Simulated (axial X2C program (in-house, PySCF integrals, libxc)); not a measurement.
**A two-component session on SgP⁺: properties at the nuclei**

Aim: properties at the nuclei of SgP⁺, with spin–orbit coupling in the Hamiltonian from the start.

Computed with an in-house X2C program for linear molecules on PySCF integrals. Level: two-component X2C with atomic mean-field terms, Sg dyall-cv3z, P dyall-v3z.

All values are calculated.

## Step 1: Set-up

task.json

```json
{
 "zs": [
  106,
  15
 ],
 "q": 1,
 "bas": [
  "dyall-cv3z",
  "dyall-v3z"
 ],
 "r0": 2.3,
 "levels": [
  "PBE0",
  "HF",
  "B3LYP",
  "PBE",
  "BP86"
 ],
 "nst": 3
}
```

Keys: zs atomic numbers; q charge; bas basis sets; r0 starting distance in Å; levels methods (HF also brings MP2); nst determinants followed.

The run is started by

```bash
python soeom.py task.json out
```

Nuclei are Gaussian, cores are contracted, and the Gaunt term is on.

## Step 2: Expectation values, lowest determinant

R = 2.161 Å. State: Ω = 1 (unpaired: ω = -1/2, ω = 3/2).

Output of the PBE0 run:

```text
two-component X2C + atomic mean field  PBE0
basis functions 268  fitting functions 1233  grid points 5079
iter        total energy     max residual
   1     -41008.594768442     9.54e-06
   2     -41008.594768444     1.02e-05
   3     -41008.594768447     2.54e-06
converged
one-electron -56021.76231066  Coulomb 15340.89293771  exact exchange -163.22170775  xc functional -502.83808713  nuclear repulsion 389.35296870  atomic mean-field constant -51.01856932
```

The highest occupied spinor is 54% Sg d, 37% P p, 3% Sg f.

```
level  Eeff magnitude (GV/cm)  Ws magnitude Sg (kHz)  A∥/gI Sg (MHz)  qzz Sg (a.u.)  A∥/gI P (MHz)  qzz P (a.u.)
 PBE0                     159                    324          -13200          -6.59          -88.1         -0.99
   HF                     408                    864          -19700          -8.14          -98.8         -1.48
B3LYP                     115                    229          -10700          -6.42            -88         -0.90
  PBE                     125                    251          -10900          -7.38          -76.1         -0.80
 BP86                     121                    243          -10800          -7.42          -73.6         -0.80
```

Eeff is the effective electric field on the electron dipole moment in this Ω state and Ws the scalar–pseudoscalar constant (defined with the proton number Z and per Ω); A∥ is the parallel hyperfine constant, which follows by multiplying with the nuclear g factor gI = μI/(I μN); qzz is the electric field gradient, eQq0 = 234.96 MHz × Q/barn × qzz. The operators were transformed with the bare-nucleus X2C matrices.

## Step 3: Expectation values, a higher determinant

R = 2.161 Å. State: Ω = 0 (closed shell), 0.43 eV above the lowest in the PBE0 search for states (made at or near this distance, with looser thresholds).

Output of the PBE0 run:

```text
two-component X2C + atomic mean field  PBE0
basis functions 268  fitting functions 1233  grid points 5079
iter        total energy     max residual
   1     -41008.579036012     1.22e-05
   2     -41008.579036014     1.61e-05
   3     -41008.579036021     5.16e-06
converged
one-electron -56019.21380544  Coulomb 15338.26960122  exact exchange -163.19170903  xc functional -502.77752216  nuclear repulsion 389.35296870  atomic mean-field constant -51.01856932
```

The highest occupied spinor is 53% Sg d, 21% P p, 19% Sg s.

```
level  qzz Sg (a.u.)  qzz P (a.u.)
 PBE0         -14.89         -1.67
   HF         -12.08         -2.22
B3LYP         -15.09         -1.68
  PBE         -15.22         -1.52
 BP86         -15.23         -1.54
```

## Step 4: Expectation values, a higher determinant

R = 2.161 Å. State: Ω = 3 (unpaired: ω = 1/2, ω = 5/2), 1.00 eV above the lowest in the PBE0 search for states (made at or near this distance, with looser thresholds).

Output of the PBE0 run:

```text
two-component X2C + atomic mean field  PBE0
basis functions 268  fitting functions 1233  grid points 5079
iter        total energy     max residual
   1     -41008.558201633     2.76e-06
   2     -41008.558201633     6.10e-06
converged
one-electron -56022.10586485  Coulomb 15341.27565919  exact exchange -163.22249405  xc functional -502.83990131  nuclear repulsion 389.35296870  atomic mean-field constant -51.01856932
```

The highest occupied spinor is 99% Sg d.

```
level  Eeff magnitude (GV/cm)  Ws magnitude Sg (kHz)  A∥/gI Sg (MHz)  qzz Sg (a.u.)  A∥/gI P (MHz)  qzz P (a.u.)
 PBE0                     146                    102            5790          -4.28           53.9         -1.36
   HF                     185                    121            6930           1.51           93.1         -2.15
B3LYP                     116                     81            5040          -5.91           46.2         -1.17
  PBE                     127                   89.3            5200          -6.10           45.7         -1.12
 BP86                     125                   87.8            5230          -6.27           44.7         -1.11
```

## Step 5: Summary of results

| quantity | value |
| --- | --- |
| lowest state | Ω = 1 (unpaired: ω = -1/2, ω = 3/2) |
| Eeff magnitude (GV/cm), PBE0 | 159 |
| Ws magnitude Sg (kHz), PBE0 | 324 |
| A∥/gI Sg (MHz), PBE0 | -13200 |
| qzz Sg (a.u.), PBE0 | -6.59 |
| higher state | Ω = 0 (closed shell) |
| qzz Sg (a.u.), PBE0, higher state | -14.89 |
| qzz P (a.u.), PBE0, higher state | -1.67 |
| higher state | Ω = 3 (unpaired: ω = 1/2, ω = 5/2) |
| Eeff magnitude (GV/cm), PBE0, higher state | 146 |
| Ws magnitude Sg (kHz), PBE0, higher state | 102 |
| A∥/gI Sg (MHz), PBE0, higher state | 5790 |
| qzz Sg (a.u.), PBE0, higher state | -4.28 |

What this shows: In the first state, the effective field runs from 115 to 408 GV/cm over the mean-field levels, so the levels don't agree on it. The expectation values come from single determinants. Eeff is the effective electric field on the electron dipole moment in this Ω state and Ws the scalar–pseudoscalar constant (defined with the proton number Z and per Ω); A∥ is the parallel hyperfine constant, which follows by multiplying with the nuclear g factor gI = μI/(I μN); qzz is the electric field gradient, eQq0 = 234.96 MHz × Q/barn × qzz. The operators were transformed with the bare-nucleus X2C matrices.

Time and hardware: 3 timed runs behind this (inputs of 2 atoms) took 5.3 to 9.2 s of wall time each, on one thread of Arm Neoverse V2. The hosts were shared with other jobs.
